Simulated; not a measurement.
Debugging vertical energies of changing the electron count of CH6GeN2O, SMILES [NH2][GeH]1[NH]C[O]1 (the DFT code, driven from Python).

`run_ip.py`
```python
import dft as az

ECUT = "def2-SVPD"
FUNCTIONAL = "pbe"
VDW = "d3bj"


def single_point(molecule, charge=0, unpaired=0):
    calc = molecule.calculation().basis(ECUT).functional(FUNCTIONAL, dispersion=VDW)
    if charge:
        calc = calc.charge(charge)
    if unpaired:
        calc = calc.spin("collinear", total=unpaired)
    report = calc.run(threads=1, backend="cpu").report
    if report["published_state_doubts"]:
        print("  doubts:", report["published_state_doubts"])
    return report["free_energy_ev"]


def main() -> None:
    geometry_ang = [
        ("N", (-1.9899, -0.144, -0.7617)),
        ("Ge", (-0.6131, -0.635, 0.2979)),
        ("N", (0.4763, 0.7706, 0.6567)),
        ("C", (1.565, 0.1603, -0.2411)),
        ("O", (0.8238, -1.0333, -0.6901)),
        ("H", (-2.6764, 0.4771, -0.1666)),
        ("H", (-1.6238, 0.5593, -1.4836)),
        ("H", (-0.8582, -1.5687, 1.4797)),
        ("H", (0.8412, 0.6472, 1.6959)),
        ("H", (2.4382, -0.11, 0.3136)),
        ("H", (1.6822, 0.8194, -1.0801)),
    ]
    mol = az.Crystal.molecule()
    for symbol, xyz in geometry_ang:
        mol = mol.atom(symbol, xyz)

    parent = single_point(mol, 0, 0)
    cation = single_point(mol, 1, 1)
    print(f"E(N)   = {parent:.5f} eV")
    print(f"E(N-1) = {cation:.5f} eV  (1 unpaired)")
    print(f"vertical ionisation energy {cation - parent:.3f} eV")
    anion = single_point(mol, -1, 1)
    print(f"E(N+1) = {anion:.5f} eV  (1 unpaired)")
    print(f"vertical electron affinity {parent - anion:.3f} eV" + ("" if anion < parent else " (unbound in this basis)"))
    print(f"fundamental gap IP - EA = {cation + anion - 2 * parent:.3f} eV")


if __name__ == "__main__":
    main()
```

```console
$ python run_ip.py
Traceback (most recent call last):
  File "run_ip.py", line 50, in <module>
    main()
    ~~~~^^
  File "run_ip.py", line 38, in main
    parent = single_point(mol, 0, 0)
  File "run_ip.py", line 9, in single_point
    calc = molecule.calculation().basis(ECUT).functional(FUNCTIONAL, dispersion=VDW)
           ~~~~~~~~~~~~~~~~~~~~~~~~~~~~^^^^^^
  ...
dft.errors.InputError: .basis: cutoff (an energy: a number in eV, or e.g. 30 * az.Ry) is a number, got 'def2-SVPD'
$ echo $?
1
```
(Library frames cut from the traceback.)

What is wrong, and how is it mended?

The fault: the basis name must go under gaussian=. The change:

`run_ip.py`:
```python
import dft as az

BASIS = "def2-SVPD"
FUNCTIONAL = "pbe"
VDW = "d3bj"


def single_point(molecule, charge=0, unpaired=0):
    calc = molecule.calculation().basis(gaussian=BASIS).functional(FUNCTIONAL, dispersion=VDW)
    if charge:
        calc = calc.charge(charge)
    if unpaired:
        calc = calc.spin("collinear", total=unpaired)
    report = calc.run(threads=1, backend="cpu").report
    if report["published_state_doubts"]:
        print("  doubts:", report["published_state_doubts"])
    return report["free_energy_ev"]


def main() -> None:
    geometry_ang = [
        ("N", (-1.9899, -0.144, -0.7617)),
        ("Ge", (-0.6131, -0.635, 0.2979)),
        ("N", (0.4763, 0.7706, 0.6567)),
        ("C", (1.565, 0.1603, -0.2411)),
        ("O", (0.8238, -1.0333, -0.6901)),
        ("H", (-2.6764, 0.4771, -0.1666)),
        ("H", (-1.6238, 0.5593, -1.4836)),
        ("H", (-0.8582, -1.5687, 1.4797)),
        ("H", (0.8412, 0.6472, 1.6959)),
        ("H", (2.4382, -0.11, 0.3136)),
        ("H", (1.6822, 0.8194, -1.0801)),
    ]
    mol = az.Crystal.molecule()
    for symbol, xyz in geometry_ang:
        mol = mol.atom(symbol, xyz)

    parent = single_point(mol, 0, 0)
    cation = single_point(mol, 1, 1)
    print(f"E(N)   = {parent:.5f} eV")
    print(f"E(N-1) = {cation:.5f} eV  (1 unpaired)")
    print(f"vertical ionisation energy {cation - parent:.3f} eV")
    anion = single_point(mol, -1, 1)
    print(f"E(N+1) = {anion:.5f} eV  (1 unpaired)")
    print(f"vertical electron affinity {parent - anion:.3f} eV" + ("" if anion < parent else " (unbound in this basis)"))
    print(f"fundamental gap IP - EA = {cation + anion - 2 * parent:.3f} eV")


if __name__ == "__main__":
    main()
```

After the fix:

Output of `python run_ip.py`:
```text
E(N)   = -62652.87100 eV
E(N-1) = -62644.04693 eV  (1 unpaired)
vertical ionisation energy 8.824 eV
E(N+1) = -62651.75543 eV  (1 unpaired)
vertical electron affinity -1.116 eV (unbound in this basis)
fundamental gap IP - EA = 9.940 eV
```

Reading the output:
- Total energies depend on the basis set; only differences at equal settings carry meaning.
- The geometry is a force-field or estimated start, not a minimum of this method, and the basis set is short of its limit. All parts are taken at fixed geometry, without zero-point energy. At an unrelaxed start these energies can be a whole eV from those at the minimum, and a small affinity can change sign.
- A negative electron affinity means that the anion is unbound here; its size hangs on the basis and tends to about zero as the basis grows, and so does its part in any gap built on it.
- Finished in 100 s on 1 thread of Arm Neoverse V1, with other jobs on the host, peak memory 0.63 GiB.

(Lines on the test bed's own set-up are left out of the output.)
